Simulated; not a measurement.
# Y2CN: one candidate of a structure search, part 3 of 3

Where does this trial cell of Y2CN go when cell and atoms are let free?

DFT PBE, scalar-relativistic, plane waves, PAW. Earlier steps stand in the parts before.

## (4) Relaxation on the finer mesh

The end of the coarse run is made exact in the group found at a tolerance of 0.06 Å and reduced to its primitive cell.

The input, input.yaml:

```yaml
crystal:
  lattice:
    - [3.5642352283, 0.0, 0.0]
    - [-1.7821176141, 3.0867182528, 0.0]
    - [0.0, 0.0, 5.6618553114]
  atoms:
    - { symbol: "Y", position: [0.3333333333, 0.6666666667, 0.7502785369] }
    - { symbol: "Y", position: [0.6666666667, 0.3333333333, 0.2497214631] }
    - { symbol: C, position: [0.0, 0.0, 0.5] }
    - { symbol: "N", position: [0.0, 0.0, 0.0] }
basis:
  ecutwfc: 420
kpoints:
  mp_grid: { grid: [15, 15, 8] }
hamiltonian:
  xc: pbe
scf:
  occupations: { method: gaussian, width: 0.1 }
output:
  forces: true
  stress: true
  eigenvalues: true
  write_density: true
  write_potential: true
  elf: true
  volumetric_format: npy
relax:
  adjacent_minimum: "off"
  f_tol: 0.01
  max_steps: 80
  cell: { stress_tol: 0.05 }
```

Command:

```console
> dft run input.yaml --threads 1 --pin off --max-ram 2048MiB --backend cpu --events-out ev --progress --plain --runs-dir out
```

What it wrote:

```text
Warning: RAYON_NUM_THREADS=1 ignored (pool sized by the plan → 1); use --threads N
Engine: dft, aarch64-unknown-linux-gnu
Pseudopotentials: kind: paw
Pseudopotential: Y, paw, valence charge 11, recommended cutoff 420 eV (normal), Y.paw
Pseudopotential: C, paw, valence charge 4, recommended cutoff 420 eV (normal), C.paw
Pseudopotential: N, paw, valence charge 5, recommended cutoff 420 eV (normal), N.paw
Functional definition: PBE
  parameter kappa = 0.804
  parameter beta = 0.06672455060314922
  exchange = pbe_x(kappa = kappa, mu = beta*pi^2/3)
  correlation = pbe_c(beta = beta)
Crystal: 4 atoms, lattice volume = 62.291 Å³
Basis set: ecut = 420 eV, 1213 PW (Γ), exchange–correlation on 48×48×80 points (8 copies of the dense FFT grid, shifted against one another)
Bands: 20, of which v1, the nominal top of the filled ones, is band 16 counted from 1 (15 counted from 0)
Symmetry: 12 space group operations
Space group: P-3m1 (ITA 164), of the structure as read, at distance tolerance 4.0e-5 Å
k-points: 192 of 1800
Non-local potential: Y, projectors of the file, l = 0: 3, l = 1: 2, l = 2: 2, l = 3: 1
Non-local potential: C, projectors of the file, l = 0: 2, l = 1: 2, l = 2: 1
Non-local potential: N, projectors of the file, l = 0: 2, l = 1: 2, l = 2: 1
PAW form: soft (Blöchl's): semilocal exchange-correlation on the pseudo side does not see the compensation charge
PAW one-centre angular grid: Y, 590 points (default); XC on 64 Gauss nodes
PAW one-centre angular grid: C, 110 points (default); XC on 64 Gauss nodes
PAW one-centre angular grid: N, 110 points (default); XC on 64 Gauss nodes
Initial density: superposition of atomic densities (neutral atoms: chi_scale 0, normalization atom), corrected by the library's trained network
Initial wavefunctions: pseudopotential atomic-orbital guess
Functional: x = pbe(κ = 0.804, μ = 0.2195149727645171), c = pbe(β = 0.06672455060314922)
SCF iter   1: F=—  HF=-8335.083748 eV  |F-HF|=—  |Δ(HF+E_count)|=         —  Δρ=7.82e-3  dr2=5.69e-2  ethr=1.77e-3  ⟨swp⟩=4.5  Hψ=16521  notcnv=0
preconditioner: auto → Kerker (q_TF=auto, 2.429 Å⁻¹)  [metal: Δε(μ)=0.005 eV  Ē_g=15.107 eV  σ=0.100 eV  W_gap=0.03  n_scr=22 (ndim 8)  ℏωp=24.4 eV  f_vac=0.000  D(μ)=1.46/eV (n_scr^D=8)]
SCF iter   2: F=—  HF=-8335.074853 eV  |F-HF|=—  |Δ(HF+E_count)|=   8.89e-3  Δρ=3.94e-3  dr2=9.53e-3  ethr=1.83e-4  ⟨swp⟩=1.0  Hψ=5379  notcnv=0
SCF iter   3: F=—  HF=-8335.073248 eV  |F-HF|=—  |Δ(HF+E_count)|=   1.60e-3  Δρ=1.84e-3  dr2=4.95e-3  ethr=3.07e-5  ⟨swp⟩=2.0  Hψ=4285  notcnv=0
SCF iter   4: F=—  HF=-8335.072108 eV  |F-HF|=—  |Δ(HF+E_count)|=   1.14e-3  Δρ=5.44e-4  dr2=5.60e-4  ethr=1.60e-5  ⟨swp⟩=2.3  Hψ=4889  notcnv=0
SCF iter   5: F=—  HF=-8335.071989 eV  |F-HF|=—  |Δ(HF+E_count)|=   1.19e-4  Δρ=2.93e-4  dr2=9.30e-5  ethr=1.81e-6  ⟨swp⟩=2.4  Hψ=5400  notcnv=0
SCF iter   6: F=—  HF=-8335.071978 eV  |F-HF|=—  |Δ(HF+E_count)|=   1.06e-5  Δρ=5.90e-5  dr2=2.37e-6  ethr=3.00e-7  ⟨swp⟩=2.6  Hψ=5901  notcnv=0
SCF iter   7: F=—  HF=-8335.071978 eV  |F-HF|=—  |Δ(HF+E_count)|=   1.66e-7  Δρ=1.53e-5  dr2=1.59e-7  ethr=7.65e-9  ⟨swp⟩=2.0  Hψ=5233  notcnv=0
SCF iter   8: F=-8335.071978 eV  HF=-8335.071978 eV  |F-HF|=2.54e-9  |Δ(HF+E_count)|=   3.73e-9  Δρ=3.44e-6  dr2=1.01e-8  ethr=3.23e-10  ⟨swp⟩=9.1  Hψ=23739  notcnv=0
SCF 1 converged in 8 iterations: F = -8335.071978 eV  dr2 = 1.01e-8
relax step   1: F+E_penalty+E_count = -8335.07197811 eV  Δ(F+E_penalty+E_count) = +0.000e0 eV  max|allowed force component| = 3.450e-2 eV/Å  Δτ_max = 0.0000 Å  P = -0.073 GPa  Ω = 62.291 Å³  (8 SCF iters, dr2 threshold 1.00e-7 eV, accepted)
Crystal: 4 atoms, lattice volume = 62.212 Å³
Basis set: ecut = 420 eV, 1201 PW (Γ), exchange–correlation on 48×48×80 points (8 copies of the dense FFT grid, shifted against one another)
Initial density: handed on by an earlier stage of this run
Initial wavefunctions: those handed on with the density
iter 1 solved again at ethr=1.33e-5 eV; its pass at ethr=3.10e-3 eV (dr2=4.14e-3 eV) is discarded
SCF iter   1: F=—  HF=-8335.071620 eV  |F-HF|=—  |Δ(HF+E_count)|=         —  Δρ=1.74e-3  dr2=3.98e-3  ethr=1.33e-5  ⟨swp⟩=2.4  Hψ=22200  notcnv=0
preconditioner: auto → Kerker (q_TF=auto, 2.429 Å⁻¹)  [metal: Δε(μ)=0.020 eV  Ē_g=15.107 eV  σ=0.100 eV  W_gap=0.11  n_scr=22 (ndim 8)  ℏωp=24.5 eV  f_vac=0.000  D(μ)=1.45/eV (n_scr^D=8)]
SCF iter   2: F=—  HF=-8335.071069 eV  |F-HF|=—  |Δ(HF+E_count)|=   5.51e-4  Δρ=5.53e-4  dr2=2.47e-4  ethr=1.28e-5  ⟨swp⟩=2.0  Hψ=4790  notcnv=0
SCF iter   3: F=—  HF=-8335.071024 eV  |F-HF|=—  |Δ(HF+E_count)|=   4.56e-5  Δρ=2.53e-4  dr2=1.31e-4  ethr=7.98e-7  ⟨swp⟩=2.0  Hψ=4664  notcnv=0
SCF iter   4: F=—  HF=-8335.071006 eV  |F-HF|=—  |Δ(HF+E_count)|=   1.76e-5  Δρ=1.13e-4  dr2=2.22e-5  ethr=4.23e-7  ⟨swp⟩=2.2  Hψ=5374  notcnv=0
SCF iter   5: F=—  HF=-8335.070999 eV  |F-HF|=—  |Δ(HF+E_count)|=   7.14e-6  Δρ=5.11e-5  dr2=2.39e-6  ethr=7.16e-8  ⟨swp⟩=2.2  Hψ=5273  notcnv=0
SCF iter   6: F=-8335.070998 eV  HF=-8335.070998 eV  |F-HF|=1.21e-9  |Δ(HF+E_count)|=   3.92e-7  Δρ=1.19e-5  dr2=8.25e-8  ethr=6.98e-10  ⟨swp⟩=6.6  Hψ=25384  notcnv=0
SCF 2 converged in 6 iterations: F = -8335.070998 eV  dr2 = 8.25e-8
relax step   2: F+E_penalty+E_count = -8335.07099841 eV  Δ(F+E_penalty+E_count) = +9.797e-4 eV  max|allowed force component| = 1.338e-1 eV/Å  Δτ_max = 0.0067 Å  P = +0.187 GPa  Ω = 62.212 Å³  energy of the carried Pulay correction = +1.056e-4 eV  (6 SCF iters, dr2 threshold 2.16e-7 eV, rejected (line search))
Crystal: 4 atoms, lattice volume = 62.269 Å³
iter 1 solved again at ethr=8.33e-6 eV; its pass at ethr=3.10e-3 eV (dr2=2.58e-3 eV) is discarded
SCF iter   1: F=—  HF=-8335.072508 eV  |F-HF|=—  |Δ(HF+E_count)|=         —  Δρ=1.37e-3  dr2=2.50e-3  ethr=8.33e-6  ⟨swp⟩=2.2  Hψ=21491  notcnv=0
preconditioner: auto → Kerker (q_TF=auto, 2.429 Å⁻¹)  [metal: Δε(μ)=0.030 eV  Ē_g=15.106 eV  σ=0.100 eV  W_gap=0.17  n_scr=22 (ndim 8)  ℏωp=24.5 eV  f_vac=0.000  D(μ)=1.48/eV (n_scr^D=8)]
SCF iter   2: F=—  HF=-8335.072168 eV  |F-HF|=—  |Δ(HF+E_count)|=   3.40e-4  Δρ=4.24e-4  dr2=1.50e-4  ethr=8.05e-6  ⟨swp⟩=2.0  Hψ=4703  notcnv=0
SCF iter   3: F=—  HF=-8335.072141 eV  |F-HF|=—  |Δ(HF+E_count)|=   2.62e-5  Δρ=1.96e-4  dr2=7.75e-5  ethr=4.83e-7  ⟨swp⟩=2.0  Hψ=4535  notcnv=0
SCF iter   4: F=—  HF=-8335.072134 eV  |F-HF|=—  |Δ(HF+E_count)|=   7.95e-6  Δρ=8.33e-5  dr2=1.30e-5  ethr=2.50e-7  ⟨swp⟩=2.2  Hψ=5466  notcnv=0
SCF iter   5: F=—  HF=-8335.072129 eV  |F-HF|=—  |Δ(HF+E_count)|=   4.72e-6  Δρ=3.80e-5  dr2=1.34e-6  ethr=4.19e-8  ⟨swp⟩=2.2  Hψ=5167  notcnv=0
SCF iter   6: F=—  HF=-8335.072129 eV  |F-HF|=—  |Δ(HF+E_count)|=   4.61e-7  Δρ=8.15e-6  dr2=4.03e-8  ethr=4.33e-9  ⟨swp⟩=2.8  Hψ=6000  notcnv=0
SCF iter   7: F=—  HF=-8335.072129 eV  |F-HF|=—  |Δ(HF+E_count)|=   1.69e-8  Δρ=1.90e-6  dr2=2.40e-9  ethr=1.30e-10  ⟨swp⟩=2.2  Hψ=5217  notcnv=0
SCF iter   8: F=—  HF=-8335.072129 eV  |F-HF|=—  |Δ(HF+E_count)|=  6.69e-10  Δρ=3.74e-7  dr2=7.86e-11  ethr=7.76e-12  ⟨swp⟩=2.0  Hψ=5109  notcnv=0
SCF iter   9: F=-8335.072129 eV  HF=-8335.072129 eV  |F-HF|=1.82e-12  |Δ(HF+E_count)|=  4.55e-11  Δρ=5.40e-8  dr2=1.35e-12  ethr=1.00e-12  ⟨swp⟩=5.0  Hψ=15039  notcnv=0
SCF 3 converged in 9 iterations: F = -8335.072129 eV  dr2 = 1.35e-12
relax step   3: F+E_penalty+E_count = -8335.07212927 eV  Δ(F+E_penalty+E_count) = -1.512e-4 eV  max|allowed force component| = 2.599e-3 eV/Å  Δτ_max = 0.0013 Å  P = -0.009 GPa  Ω = 62.269 Å³  energy of the carried Pulay correction = +2.863e-5 eV  (9 SCF iters, accepted)
Initial wavefunctions: pseudopotential atomic-orbital guess (no wavefunctions were taken with the density)
iter 1 solved again at ethr=6.08e-7 eV; its pass at ethr=3.10e-3 eV (dr2=1.88e-4 eV) is discarded
SCF iter   1: F=—  HF=-8335.072109 eV  |F-HF|=—  |Δ(HF+E_count)|=         —  Δρ=3.76e-6  dr2=1.56e-9  ethr=6.08e-7  ⟨swp⟩=3.0  Hψ=25474  notcnv=0
eigensolver tolerance schedule: the retry pair's looser diagonalisation over-reported the residual by 120781.57 of it (diagonalisation noise at an unbounded share of the residual, at the tolerance the schedule requests for it); recorded, not acted on — ethr = c·dr2/N_el stays at c = 1.0e-1
preconditioner: auto → Kerker (q_TF=auto, 2.429 Å⁻¹)  [metal: Δε(μ)=0.026 eV  Ē_g=15.107 eV  σ=0.100 eV  W_gap=0.15  n_scr=22 (ndim 8)  ℏωp=24.5 eV  f_vac=0.000  D(μ)=1.48/eV (n_scr^D=8)]
SCF iter   2: F=—  HF=-8335.072115 eV  |F-HF|=—  |Δ(HF+E_count)|=   6.51e-6  Δρ=2.22e-6  dr2=5.91e-10  ethr=5.03e-12  ⟨swp⟩=3.0  Hψ=9328  notcnv=0
SCF iter   3: F=—  HF=-8335.072115 eV  |F-HF|=—  |Δ(HF+E_count)|=   1.38e-9  Δρ=1.29e-6  dr2=1.47e-10  ethr=1.91e-12  ⟨swp⟩=2.2  Hψ=4656  notcnv=0
SCF iter   4: F=-8335.072115 eV  HF=-8335.072115 eV  |F-HF|=2.55e-11  |Δ(HF+E_count)|=  7.82e-10  Δρ=2.43e-7  dr2=3.54e-11  ethr=1.00e-12  ⟨swp⟩=4.0  Hψ=17594  notcnv=0
SCF 4 converged in 4 iterations: F = -8335.072115 eV  dr2 = 3.54e-11
relax step   4: F+E_penalty+E_count = -8335.07211512 eV  Δ(F+E_penalty+E_count) = +1.415e-5 eV  max|allowed force component| = 2.599e-3 eV/Å  Δτ_max = 0.0000 Å  P = -0.010 GPa  Ω = 62.269 Å³  stress off target by 1.36e-2 GPa  SCF on the basis re-selected at this cell (its energy is not comparable with the rows above)  (4 SCF iters)
basis re-selected at this cell: Δ(F+E_penalty+E_count) = +1.415e-5 eV, ΔP = -0.001 GPa vs the last step (what re-selecting the basis moved, of the pressure what is left beyond the Pulay correction that the steps carried, after the strain that the cell walked since its last selection, with what the two solves' SCF thresholds leave and, on support functions, any second-order correction that the steps lacked; it is no measure of the basis error at this ecutwfc). This SCF's stress stands 1.36e-2 GPa from its target on what of the cell is left free (relax.cell.stress_tol is 5.00e-2 GPa) and its largest allowed force component is 2.60e-3 eV/Å (relax.f_tol is 1.00e-2 eV/Å): within both
SCF converged after 4 iterations
Free energy (F): -8335.072115 eV
Harris-Foulkes:  -8335.072115 eV  (|F-HF|=2.55e-11)
Internal energy: -8335.064704 eV  (E = F + TS)
E sigma→0 (E₀):  -8335.068410 eV
Entropy (-TS):   -0.007411 eV (-1.853 meV/atom)
Fermi energy:    11.459040 eV
--- Per-component energies (eV) ---
  E_band       = -125.091273
  E_kinetic    = 828.042764
  E_local      = -1193.807895  (includes V_loc(G=0)·N_el)
  E_nonlocal   = 171.674753
  E_hartree    = 368.352537
  E_xc         = -457.273924
  E_vxc        = -537.355871  (∫ρ·V_xc dr)
  E_paw        = -5875.677959  (= ΣΔE_a)
  E_vpaw       = -130.350127  (= ΣTr[D̂ρ^β])
  E_aug_tail   = 0.000101  (compensation charges beyond the density's cutoff)
  E_ewald      = -2176.375081
  E_smearing   = -0.007411  (= −TS)
  E_closure    = -0.000000  (closes the sum)
  Σ components = -8335.072115   (vs F -8335.072115, Δ=0.00e0)
--- Forces (eV/Å), atoms counted from 1 ---
  atom   1  Y     -0.00000000    -0.00000000    -0.00259939
  atom   2  Y      0.00000000     0.00000000     0.00259939
  atom   3  C      0.00000000     0.00000000     0.00000000
  atom   4  N      0.00000000    -0.00000000     0.00000000
  max |Σ_I F_I| component: 1.31e-30 eV/Å
--- Stress (GPa, compression-positive) ---
       -0.007769       0.000000       0.000000
       -0.000000      -0.007769      -0.000000
        0.000000      -0.000000      -0.013559
  P = ⅓ Tr σ = -0.0097 GPa (-0.097 kbar)
--- Band table (eV; the first three rows and the last of 192) ---
  k-point 0: bands = ["-29.6416", "-29.5399", "-10.2377", "-9.4881", "-9.4881", "-9.4027", "-9.4027", "-9.3081", "-1.4537", "3.2224", "7.0753", "9.4024", "9.4024", "11.2758", "11.2758", "12.8484", "14.0265", "14.6427", "14.6427", "15.0086"]
  k-point 1: bands = ["-29.6378", "-29.5438", "-10.2062", "-9.4848", "-9.4848", "-9.4059", "-9.4059", "-9.3477", "-1.4228", "3.1345", "7.2666", "9.4024", "9.4024", "11.1985", "11.1985", "12.3919", "14.1738", "14.8290", "14.8290", "15.1051"]
  k-point 2: bands = ["-29.6269", "-29.5549", "-10.1150", "-9.4756", "-9.4756", "-9.4580", "-9.4152", "-9.4152", "-1.3463", "2.9357", "7.7825", "9.4038", "9.4038", "11.0280", "11.0280", "11.4736", "14.5094", "15.2625", "15.3173", "15.3173"]
  k-point 191: bands = ["-29.5292", "-29.5292", "-9.9743", "-9.9743", "-9.9611", "-9.8986", "-9.4406", "-9.4406", "-0.9782", "3.3958", "8.2229", "8.2229", "9.4556", "10.6038", "10.6038", "10.7110", "14.2751", "14.2751", "16.0751", "16.0751"]
--- Relaxed structure (3 steps of the walk, 2 accepted, 1 SCFs on fresh bases) ---
  F+E_penalty+E_count = -8335.07211512 eV   max|allowed force component| = 2.599e-3 eV/Å   (the final SCF, on the basis selected at the relaxed cell)
  cell:  # Å, volume = 62.2692 Å³
    - [3.565840705164118, -2.8880573206202804e-11, -2.7159632097635206e-19]
    - [-1.7829203525570478, 3.088108636535183, 9.053210699268207e-20]
    - [-4.3143591092480337e-19, -8.302987976550951e-20, 5.654817780927746]
  atoms:
    - { symbol: Y, position: [0.3333333333333334, 0.6666666666666669, 0.7500531166073893] }
    - { symbol: Y, position: [0.6666666666666669, 0.3333333333333333, 0.24994688339261092] }
    - { symbol: C, position: [2.407412430484045e-35, 4.0625084764418256e-35, 0.5000000000000001] }
    - { symbol: N, position: [2.0222149281367372e-35, 4.2977183189636273e-35, 1.448908652612274e-70] }
```

Wall time 48 s (1 thread of Arm Neoverse V2, shared host); peak memory 0.48 GiB.

Relaxation path:

| step | energy from step 1 (eV/cell) | largest force component (eV/Å) | pressure (GPa) | volume (Å³) |
| --- | --- | --- | --- | --- |
| 1 | 0.0000 | 0.0345 | -0.07 | 62.29 |
| 2 | 0.0010 | 0.1338 | 0.19 | 62.21 |
| 3 | -0.0002 | 0.0026 | -0.01 | 62.27 |
| 4 | -0.0001 | 0.0026 | -0.01 | 62.27 |

Step 1 is the start. Step 4 repeats the geometry before it on a plane-wave basis chosen anew for that cell, so its energy need not be comparable with the rows above. Step 2 was tried and not accepted.

|  | before | after | change |
| --- | --- | --- | --- |
| a (Å) | 3.564 | 3.566 | 0.0 % |
| b (Å) | 3.564 | 3.566 | 0.0 % |
| c (Å) | 5.662 | 5.655 | -0.1 % |
| volume (Å³/atom) | 15.57 | 15.57 | 0.0 % |
| shortest distance (Å) | 2.497 | 2.497 | 0.0 % |
| space group (0.01 Å) | P-3m1 | P-3m1 | same |

Forces and stress were held to the start's 12 operations: a distortion of lower symmetry was not tested.

Density in a lattice plane of the grid's cell (edges 3.57 and 5.65 Å, at 0.000 of the third edge), which holds C and N.

Ten even steps from '0' (0.09 e/Å³) to '9' (3.54 e/Å³):
```
8852100000001258
4321000000000123
1100000000000001
0000000000000000
0000000010000000
0000000000000000
1100000000000001
2211000000000112
3432100000001234
4442100000001244
3432100000001234
2211000000000112
1100000000000001
0000000000000000
0000000010000000
0000000000000000
1100000000000001
4321000000000123
8852100000001258
9973100000001379
```
Columns run along the first of these edges and rows up along the second, over one cell in 16 and 20 even steps from the bottom left corner. Atoms in the plane (fractional): C at (0.00, 0.50), N at (0.00, 0.00).

ELF in the same plane.

Ten even steps from ' ' (0.01) to '@' (0.84):
```
--**@@@@%%++::..  ..::++%%@@@@**
%%@@@@%%**--..      ..--**%%@@@@
%%%%##++::......::......::++##%%
====--::..  ::--==--::....::--==
::::::..  ..::==++==::..  ..::::
++====::......--==--......::====
######**--..............--**####
**##%%%%##==::..  ..::==##%%%%##
::==%%@@@@##==......==##@@@@%%==
  ::##@@@@%%++::..::++%%@@@@##::
::==%%@@@@##==......==##@@@@%%==
**##%%%%##==::..  ..::==##%%%%##
######**--..............--**####
++====::......--==--......::====
::::::..  ..::==++==::..  ..::::
====--::....::--==--::  ..::--==
%%%%##++::......::......::++##%%
%%@@@@%%**--..      ..--**%%@@@@
--**@@@@%%++::..  ..::++%%@@@@**
  --%%@@@@##--..  ..--##@@@@%%--
```
Columns run along the first of these edges and rows up along the second, over one cell in 16 and 20 even steps from the bottom left corner. Atoms in the plane (fractional): C at (0.00, 0.50), N at (0.00, 0.00).

Both are smooth fields of the valence electrons: close to the nuclei they are not physical.

Outside the cores ELF peaks at 0.86 beside C, off the lines to its neighbours, 0.8 Å from C; 0.85 beside N, off the lines to its neighbours, 0.7 Å from N.

## (5) Variant: dr2_threshold 1.0e-09

The input, input.yaml:

```yaml
crystal:
  lattice:
    - [3.5658407052, 0.0, 0.0]
    - [-1.7829203526, 3.0881086365, 0.0]
    - [0.0, 0.0, 5.6548177809]
  atoms:
    - { symbol: "Y", position: [0.3333333333, 0.6666666667, 0.7500531166] }
    - { symbol: "Y", position: [0.6666666667, 0.3333333333, 0.2499468834] }
    - { symbol: C, position: [0.0, 0.0, 0.5] }
    - { symbol: "N", position: [0.0, 0.0, 0.0] }
basis:
  ecutwfc: 420
kpoints:
  mp_grid: { grid: [15, 15, 8] }
hamiltonian:
  xc: pbe
scf:
  occupations: { method: gaussian, width: 0.1 }
  convergence: { dr2_threshold: 1.0e-09 }
output:
  forces: true
  eigenvalues: true
  stress: true
```

Command:

```console
> dft run input.yaml --threads 1 --pin off --max-ram 2048MiB --backend cpu --events-out ev --progress --plain --runs-dir out
```

What it wrote (excerpt; [...] marks lines left out):

```text
Warning: output.stress: scf.convergence.dr2_threshold = 1e-9 eV is looser than the 4e-10 eV advised for a printed stress (1e-10 eV for each atom of the cell: 4). What an SCF threshold leaves in a stress goes as its square root, and in the free energy as the threshold itself, and one [...]
Warning: RAYON_NUM_THREADS=1 ignored (pool sized by the plan → 1); use --threads N
[...]
Pseudopotentials: kind: paw
Pseudopotential: Y, paw, valence charge 11, recommended cutoff 420 eV (normal), Y.paw
Pseudopotential: C, paw, valence charge 4, recommended cutoff 420 eV (normal), C.paw
[...]
  atom   2  Y      0.00000000    -0.00000000     0.00260516
  atom   3  C      0.00000000     0.00000000     0.00000000
  atom   4  N     -0.00000000     0.00000000     0.00000000
[...]
--- Stress (GPa, compression-positive) ---
       -0.007786       0.000000      -0.000000
        0.000000      -0.007786       0.000000
       -0.000000       0.000000      -0.013514
  P = ⅓ Tr σ = -0.0097 GPa (-0.097 kbar)
--- Band table (eV; the first three rows and the last of 192) ---
  k-point 0: bands = ["-29.6416", "-29.5399", "-10.2377", "-9.4881", "-9.4881", "-9.4027", "-9.4027", "-9.3081", "-1.4537", "3.2224", "7.0753", "9.4024", "9.4024", "11.2758", "11.2758", "12.8484", "14.0265", "14.6427", "14.6427", "15.0086"]
[...]
```

It took 11 s on 1 thread of Arm Neoverse V2, shared host; peak memory 0.45 GiB.

```csv
run,ending,energy change,pressure (GPa),gap (eV),force (eV/Å),cycles,time
step 4,converged,0,0.0,0.00,0.00,-,48 s
variant,converged,0.0 meV/atom,0.0,0.00,0.00,9,11 s
```

Same state: the changed convergence setting leaves the energy within 0.5 meV/atom.

## (6) Results

This closing draws on all 3 parts. Changes of volume or cell count from the first structure of part 1.

| quantity | value |
| --- | --- |
| symmetry at the end (tolerance 0.05 Å) | space group P-3m1 (No. 164) |
| conventional cell | a = 3.566 Å, b = 3.566 Å, c = 5.655 Å, α = 90.00°, β = 90.00°, γ = 120.00° |
| volume | 15.57 Å³/atom |
| energy over the elements (uncorrected; H, N, O, F and Cl as molecules) | -0.69 eV/atom |
| gap on the mesh | none (metal) |

In words: The space group P-3m1 (No. 164) is kept, and the volume per atom shrinks by 3.3 % from the first guess. It lies below the elements, which doesn't yet make it stable: competing phases were not computed in this session. No finished test with a distortion of lower symmetry is shown, so the end may be a saddle point. The final runs have no spin polarisation, so no magnetic state was tried and one may lie lower.
